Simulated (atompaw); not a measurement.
**A PAW (atompaw) potential for Pa, from input to tests**

Task: generate the file, and judge it by its logarithmic derivatives, its ghosts and its cutoff.

Method: atompaw 4.2.0.5, PBEsol, scalar-relativistic.

### 1 Starting point

Typed settings, in words:

```json
{"element": "protactinium (Pa, Z = 91)", "type": "PAW", "frozen core": "[Xe] 4f14 5d10", "valence charge": "13", "reference configuration": "5f2 6s2 6p6 6d1 7s2 7p0", "partial waves": "6s (bound): rc 2.20 bohr; 7s (bound): rc 3.00 bohr; 6p (bound): rc 2.95 bohr; 7p (bound, empty): rc 3.00 bohr; 6d (bound): rc 3.00 bohr; 6d channel at 4.75 Ry: rc 3.00 bohr; 5f (bound): rc 2.20 bohr; 5f channel at 1.55 Ry: rc 3.00 bohr", "local potential": "vpsmatchnc scheme with l = 4 at 0 Ry, radius 2.55 bohr", "core correction": "smooth core density matched at 1.55 bohr", "augmentation charge": "sinc compensation charge, radius 2.30 bohr; PAW radius 3.00 bohr; waves and projectors: custom polynom2 7 10 vanderbiltortho"}
```

The outer shells as boxes (Hund's rule for the drawing; the calculation is spin-unpolarised):

```
[Xe] core
4f [↑↓][↑↓][↑↓][↑↓][↑↓][↑↓][↑↓]
5d [↑↓][↑↓][↑↓][↑↓][↑↓]
5f [↑ ][↑ ][  ][  ][  ][  ][  ]
6s [↑↓]
6p [↑↓][↑↓][↑↓]
6d [↑ ][  ][  ][  ][  ]
7s [↑↓]
7p [  ][  ][  ]
```

An earlier all-electron run gives the scale for the radii.

All-electron outer shells of the reference configuration (PBEsol, scalar-relativistic, ld1.x):

| shell | level (eV) | outermost node (bohr) | outermost maximum (bohr) |
| --- | --- | --- | --- |
| 5p | -196.84 | 0.41 | 0.71 |
| 5d | -93.07 | 0.43 | 0.82 |
| 6s | -45.73 | 0.80 | 1.39 |
| 6p | -22.42 | 0.91 | 1.65 |
| 7s | -4.19 | 1.79 | 3.54 |
| 6d | -2.39 | 1.10 | 2.46 |
| 5f | -2.37 | 0.45 | 1.11 |
| 7p | -1.14 | 2.27 | 4.96 |

### 2 The generation run

File Pa.input:

```
Pa 91
GGA-PBESOL scalarrelativistic loggrid 2001 logderivrange -5 5 251
7 7 6 5 0 0
7 1 0
6 2 1
5 3 2
0 0 0
c
c
c
c
c
v
v
c
c
c
c
v
v
c
c
c
v
c
v
3
3.00 2.30 2.55 1.55
n
n
y
4.75
n
y
1.55
n
custom polynom2 7 10 vanderbiltortho sinc
4 0 vpsmatchnc
2.20
3.00
2.95
3.00
3.00
3.00
2.20
3.00
PWSCFOUT
UPFDX 0.0125d0 UPFXMIN -7.d0 UPFZMESH 91.d0
END
```

On the command line:

```
$ atompaw < Pa.input > Pa.log
```

What the program wrote to the file Pa (summary file):

```text
 Completed calculations for Pa (AE)

 Exchange-correlation type: GGA, Perdew-Burke-Ernzerhof modified (PBEsol)

 Radial integration grid is logarithmic 
 r0 =   7.6178356E-05 h =   6.9322304E-03   n =      2001 rmax =   8.0000000E+01

 Scalar relativistic calculation

 AEatom converged in  33 iterations
   nz     =  91.00
   delta  =       2.429401600669E-13

 All Electron Orbital energies:         
  n  l      occupancy      energy
  1  0      2.0000000E+00 -8.3066773E+03
  2  0      2.0000000E+00 -1.5466393E+03
  3  0      2.0000000E+00 -3.8896218E+02
  4  0      2.0000000E+00 -9.8334278E+01
  5  0      2.0000000E+00 -2.1654140E+01
  6  0      2.0000000E+00 -3.3611843E+00
  7  0      2.0000000E+00 -3.0825456E-01
  2  1      6.0000000E+00 -1.2890227E+03
  3  1      6.0000000E+00 -3.1728831E+02
  4  1      6.0000000E+00 -7.4922817E+01
  5  1      6.0000000E+00 -1.4467291E+01
  6  1      6.0000000E+00 -1.6475374E+00
  7  1      0.0000000E+00 -8.3911412E-02
  3  2      1.0000000E+01 -2.5423898E+02
  4  2      1.0000000E+01 -5.1067249E+01
  5  2      1.0000000E+01 -6.8404868E+00
  6  2      1.0000000E+00 -1.7539434E-01
  4  3      1.4000000E+01 -2.5643881E+01
  5  3      2.0000000E+00 -1.7436306E-01

 Total energy
   Total                    :   -54398.43303641430975

 ---
 Completed calculations for Pa (SC)

 Exchange-correlation type: GGA, Perdew-Burke-Ernzerhof modified (PBEsol)

 Radial integration grid is logarithmic 
 r0 =   7.6178356E-05 h =   6.9322304E-03   n =      2001 rmax =   8.0000000E+01

 Scalar relativistic calculation

 SCatom converged in   5 iterations
   nz     =  91.00
   delta  =       5.417709246030E-15

 Valence Electron Orbital energies:         
  n  l      occupancy      energy
   6  0      2.0000000E+00 -3.3611843E+00
   7  0      2.0000000E+00 -3.0825457E-01
   6  1      6.0000000E+00 -1.6475374E+00
   7  1      0.0000000E+00 -8.3911413E-02
   6  2      1.0000000E+00 -1.7539434E-01
   5  3      2.0000000E+00 -1.7436306E-01

 Total energy
   Total                    :   -54398.43303642963292
   Valence                  :     -982.31959079869443

 PAW parameters: 
       lmax =            3
         rc =    3.0133648230640806     
        irc =         1528
   rc_shape =    2.3154984147278763     
    rc_vloc =    2.5514944097126309     
    rc_core =    1.5596662993720960     
   Vloc: VPS match (norm-conservation) with l= 4;e=   0.0000E+00
   Projector type: improved polynomial pseudization + Vanderbilt ortho.
   Sinc^2 compensation charge shape zeroed at   2.3155E+00

 Number of basis functions     8
 No.   n  nodes  l      Energy         Cp coeff         Occ
  1    6    5    0   -0.3361184E+01  0.1987297E+00  0.2000000E+01
  2    7    6    0   -0.3082546E+00  0.4079123E+01  0.2000000E+01
  3    6    4    1   -0.1647537E+01  0.1986519E+01  0.6000000E+01
  4    7    5    1   -0.8391141E-01  0.1701245E+01  0.0000000E+00
  5    6    3    2   -0.1753943E+00  0.2269568E+02  0.1000000E+01
  6  999    4    2    0.4750000E+01  0.1080593E+00  0.0000000E+00
  7    5    1    3   -0.1743631E+00 -0.1823748E+02  0.2000000E+01
  8  999    2    3    0.1550000E+01  0.1484211E+02  0.0000000E+00

 Eigenvalues of overlap operator (in the basis of projectors):
    1        2.22886757E-01
    2        6.19666118E-01
    3        1.27246233E+00
    4        2.34610451E+00
    5        2.13344054E+02
    6        3.35688534E+04
    7        2.85365323E+05
    8        5.49428454E+05

 Orbital leakage outside PAW augmentation regions
   orb  is_core?  %out_of_sphere
   1 0    T           0.00
   2 0    T           0.00
   3 0    T           0.00
   4 0    T          -0.00
   5 0    T           0.00
   6 0    F           0.68
   7 0    F          79.48
   2 1    T           0.00
   3 1    T           0.00
   4 1    T           0.00
   5 1    T           0.00
   6 1    F           5.06
   7 1    F          95.46
   3 2    T           0.00
   4 2    T           0.00
   5 2    T           0.00
   6 2    F          51.11
   4 3    T           0.00
   5 3    F           6.76

 Summary of PAW energies
   Total valence energy     :   -982.31980042567557
   Smooth energy            :    -10.78059985978079
   One center               :   -971.53920056589482
   Smooth kinetic           :     11.94382433126150
   Vloc energy              :    -17.67939271611971
   Smooth exch-corr         :    -14.82988368313878
   One-center xc            :   -897.20958849451597
```

Wall time 12 s (1 thread of AMD EPYC 9R14, shared host).

Partial waves on a coarse radial grid (AE all-electron, PS pseudo):

```tsv
r (bohr)	6d AE	6d PS	5f AE	5f PS
0.115	-0.0926	0.0001	-0.1807	0.0001
0.231	0.1429	0.0007	-0.3977	0.0012
0.346	0.1154	0.0025	-0.2634	0.0058
0.462	-0.0634	0.0060	0.0348	0.0174
0.577	-0.2075	0.0116	0.3275	0.0396
0.692	-0.2626	0.0199	0.5540	0.0754
0.808	-0.2381	0.0316	0.7055	0.1264
0.923	-0.1624	0.0469	0.7908	0.1906
1.038	-0.0610	0.0662	0.8281	0.2645
1.154	0.0488	0.0902	0.8323	0.3427
1.269	0.1539	0.1186	0.8149	0.4169
1.385	0.2499	0.1520	0.7839	0.4814
1.500	0.3326	0.1897	0.7452	0.5305
1.615	0.4017	0.2316	0.7024	0.5624
1.731	0.4583	0.2775	0.6577	0.5772
1.846	0.5024	0.3255	0.6135	0.5755
1.962	0.5360	0.3749	0.5701	0.5582
2.077	0.5601	0.4231	0.5291	0.5276
2.192	0.5763	0.4683	0.4903	0.4903
2.308	0.5860	0.5083	0.4537	0.4537
2.423	0.5901	0.5403	0.4199	0.4199
2.538	0.5899	0.5626	0.3887	0.3887
2.654	0.5860	0.5744	0.3597	0.3597
2.769	0.5793	0.5761	0.3333	0.3333
2.885	0.5703	0.5700	0.3088	0.3088
3.000	0.5596	0.5596	0.2866	0.2866
```

### 3 Does it scatter like the atom?

Taken from the files of the generation run. The phase is arctan(r·u′/u) with u = r·R, unwrapped, with energies in Ry. A pole is an energy at which the radial function vanishes at the test radius. The pseudo phase is shifted by a multiple of π to meet the all-electron one at the reference energy. Levels narrower than the energy grid can be missing from the poles. The last column is the largest difference on the grid between −1 and +1 Ry.

| channel | radius (bohr) | reference (Ry) | poles AE | poles PS | window around the reference with phases within 0.05 rad (Ry) | largest difference near zero (rad) |
| --- | --- | --- | --- | --- | --- | --- |
| s | 3.01 | -0.31 | -3.29, 2.64 | -3.29, -1.89, 2.38 | -1.7 to 3.0 | 0.011 |
| p | 3.01 | -0.08 | -1.37, 4.43 | -1.38, -0.46, 4.55 | -0.4 to 1.0 | 3.138 |
| d | 3.01 | -0.18 | 0.94 | 0.89, 4.45 | below 2.2 | 0.013 |
| f | 3.01 | -0.17 | -0.03, 4.03 | -0.03, 3.07 | below 2.2 | 0.006 |

Phases (rad) along the scan:

```tsv
E (Ry)	p AE	p PS	f AE	f PS
-5.00	1.405	4.544	1.428	1.427
-4.52	1.393	4.531	1.421	1.420
-4.04	1.377	4.516	1.413	1.412
-3.56	1.356	4.494	1.403	1.402
-3.08	1.324	4.461	1.392	1.391
-2.60	1.262	4.397	1.377	1.376
-2.12	1.042	4.174	1.359	1.357
-1.64	-1.276	1.865	1.332	1.330
-1.16	-1.654	1.485	1.290	1.286
-0.68	-1.754	1.381	1.188	1.183
-0.20	-1.837	-1.836	-0.867	-0.867
0.28	-1.952	-1.949	-1.777	-1.781
0.76	-2.184	-2.164	-1.938	-1.943
1.24	-2.875	-2.755	-2.205	-2.208
1.72	-3.959	-3.832	-3.057	-3.062
2.20	-4.366	-4.311	-4.132	-4.178
2.68	-4.521	-4.491	-4.462	-4.541
3.16	-4.602	-4.582	-4.594	-4.757
3.64	-4.654	-4.640	-4.668	-5.408
4.12	-4.692	-4.681	-4.721	-7.438
4.60	-4.723	-4.716	-4.767	-7.665
```

### 4 Plane-wave convergence, by spherical Bessel functions

This step uses the generator's waves and projectors in a separate script. Basis: spherical Bessel functions vanishing at 20 bohr, q² up to the cutoff; potential fixed at the reference.

All-electron valence levels (Ry): 6s -3.3612, 7s -0.3083, 6p -1.6475, 7p -0.0839, 6d -0.1754, 5f -0.1744. The lowest levels of each channel (Ry) by cutoff; the last column sums, over occupied levels, occupation times the distance from the level at 400 Ry. A positive value at high cutoff is not a bound level.

```tsv
cutoff (Ry)	s #1	s #2	s #3	p #1	p #2	p #3	d #1	f #1	Σ f·Δε (mRy)
8	-3.3594	-0.3079	0.0020	-1.6296	-0.0825	0.0509	-0.1631	0.0931	659.3
12	-3.3600	-0.3080	0.0018	-1.6442	-0.0836	0.0506	-0.1736	-0.0260	321.5
15	-3.3606	-0.3081	0.0009	-1.6446	-0.0836	0.0506	-0.1739	-0.0882	192.8
21	-3.3612	-0.7274	-0.3081	-1.6467	-0.0838	0.0505	-0.1748	-0.1705	13.6
25	-3.3612	-1.0510	-0.3082	-1.6468	-0.0838	0.0504	-0.1750	-0.1739	5.8
30	-3.3612	-1.4287	-0.3082	-1.6472	-0.0838	0.0415	-0.1751	-0.1739	3.3
35	-3.3612	-1.6774	-0.3082	-1.6473	-0.2115	-0.0838	-0.1753	-0.1740	2.2
45	-3.3612	-1.8597	-0.3083	-1.6475	-0.4213	-0.0838	-0.1753	-0.1741	1.2
55	-3.3612	-1.9046	-0.3083	-1.6475	-0.4655	-0.0838	-0.1754	-0.1741	1.1
60	-3.3612	-1.9107	-0.3083	-1.6475	-0.4722	-0.0838	-0.1754	-0.1741	0.9
80	-3.3612	-1.9170	-0.3083	-1.6475	-0.4804	-0.0838	-0.1754	-0.1742	0.4
400	-3.3612	-1.9174	-0.3083	-1.6475	-0.4809	-0.0838	-0.1754	-0.1744	0.0
```

The sum stays within 10 mRy from 25 Ry and within 1 mRy from 60 Ry. The sum leaves out empty levels, which can need more. Ghost test: ghost states, bound below the all-electron valence or empty levels of the same l: s at -26.1 eV, p at -6.5 eV.

### 5 Outcome

```
                                                quantity                                              value
               cutoffs for 10 and 1 mRy, occupied levels                                    25 Ry and 60 Ry
                                            bound ghosts                      s at -26.09 eV, p at -6.54 eV
largest phase difference near zero energy, channels read                                          3.138 rad
         lowest eigenvalue of the overlap (Bessel basis)                                          0.337 (s)
        share of valence orbitals outside the PAW sphere  6s 1 %, 7s 79 %, 6p 5 %, 7p 95 %, 6d 51 %, 5f 7 %
                                                UPF file                                            written
```

A bound ghost (s, p) makes it unfit for use: electrons can fall into a state that the atom doesn't have. The potential is soft on the atom at that tolerance: the looser tolerance needs 25 Ry. Near zero energy the largest phase difference among the channels read is 3.14 rad, in the p channel. A step near π is an extra or missing state, not a misfit of shape. The pseudo curves have poles with no partner nearby in the atom's: s at -1.89 Ry, p at -0.46 Ry. These are tests on the free atom; a crystal test is still owed.
